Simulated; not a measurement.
**CaGaSnH: an axial (c/a) deformation path**

The task here is to estimate one member of a computed series from the others.

Computed with an electronic-structure code (DFT r2SCAN, scalar-relativistic, plane waves, PAW, unless a step's input says otherwise).

## Starting point

It takes space group P3m1 (No. 156, trigonal). Conventional cell: a = 4.385 Å, b = 4.385 Å, c = 4.968 Å, α = 90.00°, β = 90.00°, γ = 120.00°. Ca (site symmetry 3m) has 3 H at 2.54 Å in its first shell of neighbours. Around Ga (site symmetry 3m) lie 1 H at 1.73 Å. Sn (site symmetry 3m) has 3 Ga at 2.67 Å in its first shell of neighbours. H (site symmetry 3m) is surrounded by 1 Ga at 1.73 Å and 3 Ca at 2.54 Å.

Coordinates:

```cif
data_structure
_symmetry_space_group_name_H-M 'P 1'
_symmetry_Int_Tables_number 1
_cell_length_a 4.3852
_cell_length_b 4.3852
_cell_length_c 4.9679
_cell_angle_alpha 90.000
_cell_angle_beta 90.000
_cell_angle_gamma 120.000
_cell_volume 82.73
loop_
_atom_site_label
_atom_site_type_symbol
_atom_site_fract_x
_atom_site_fract_y
_atom_site_fract_z
_atom_site_occupancy
Ca1 Ca 0.33333 0.66667 0.00000 1
Ga1 Ga 0.00000 0.00000 0.61640 1
Sn1 Sn 0.66667 0.33333 0.44650 1
H1 H 0.00000 0.00000 0.96400 1
```

No relaxation comes first: the listed cell is the starting point.

Set-up of the first run:

At fixed volume and fractional coordinates, lengths along (0.000, 0.000, 1.000) are scaled against those across it; ρ is that ratio over its starting value.

Input file input.yaml:

```yaml
crystal:
  lattice:
    - [4.6293096672, 0.0, 0.0]
    - [-2.3146548336, 4.0090997738, 0.0]
    - [0.0, 0.0, 4.4577816866]
  atoms:
    - { symbol: Ca, position: [0.3333333333, 0.6666666667, 0.0] }
    - { symbol: Ga, position: [0.0, 0.0, 0.6164] }
    - { symbol: Sn, position: [0.6666666667, 0.3333333333, 0.4465] }
    - { symbol: H, position: [0.0, 0.0, 0.964] }
basis:
  ecutwfc: 500
kpoints:
  mp_grid: { grid: [12, 12, 8] }
hamiltonian:
  xc: r2scan
scf:
  occupations: { method: gaussian, width: 0.05 }
output:
  forces: true
  stress: true
  eigenvalues: true
```

Started as:

```sh
$ dft run input.yaml --threads 1 --pin off --max-ram 2560MiB --backend cpu --events-out ev --progress --plain --runs-dir out
```

Among the steps run: At ρ = 0.850; ρ = 1.200; Point ρ = 0.920; ρ = 1.100; ρ = 0.960.

One table of the session follows, with a row left open; its other results are not shown here.

The scan, with free energies counted from the undisturbed cell:

| ρ | ΔE (meV/atom) | pressure (GPa) | gap on the mesh (eV) |
| --- | --- | --- | --- |
| 0.850 | 94.1 | -1.8 | 0.37 |
| 0.920 | 25.9 | -1.8 | 0.55 |
| 0.960 | ? | ? | ? |
| 1.000 | 0.0 | -1.2 | 0.44 |
| 1.100 | 28.1 | 0.0 | 0.00 |
| 1.200 | 102.4 | 1.7 | 0.00 |

Estimate the missing values for ρ = 0.960.

Worked estimate for «ΔE (meV/atom)». A straight line through the neighbours (0.920, 25.9) and (1.000, 0.0) gives 25.9 + (0.0 − 25.9) × (0.960 − 0.920) / (1.000 − 0.920) = 13.0; a parabola fitted to 4 rows on both sides gives 7.1.

As computed: ΔE (meV/atom): 6.7; pressure (GPa): -1.6; gap on the mesh (eV): 0.55. In «ΔE (meV/atom)» the line misses by +6.3 and the parabola by +0.4.

Where the gap reads zero, the mesh chosen for the insulator is on the coarse side.

Cost: 5 of the runs behind this (r2SCAN single point; inputs of 4 atoms) took 65 to 80 s of wall time each (median 69 s), on one thread of Arm Neoverse V1. The hosts were shared, and the program was a development build.
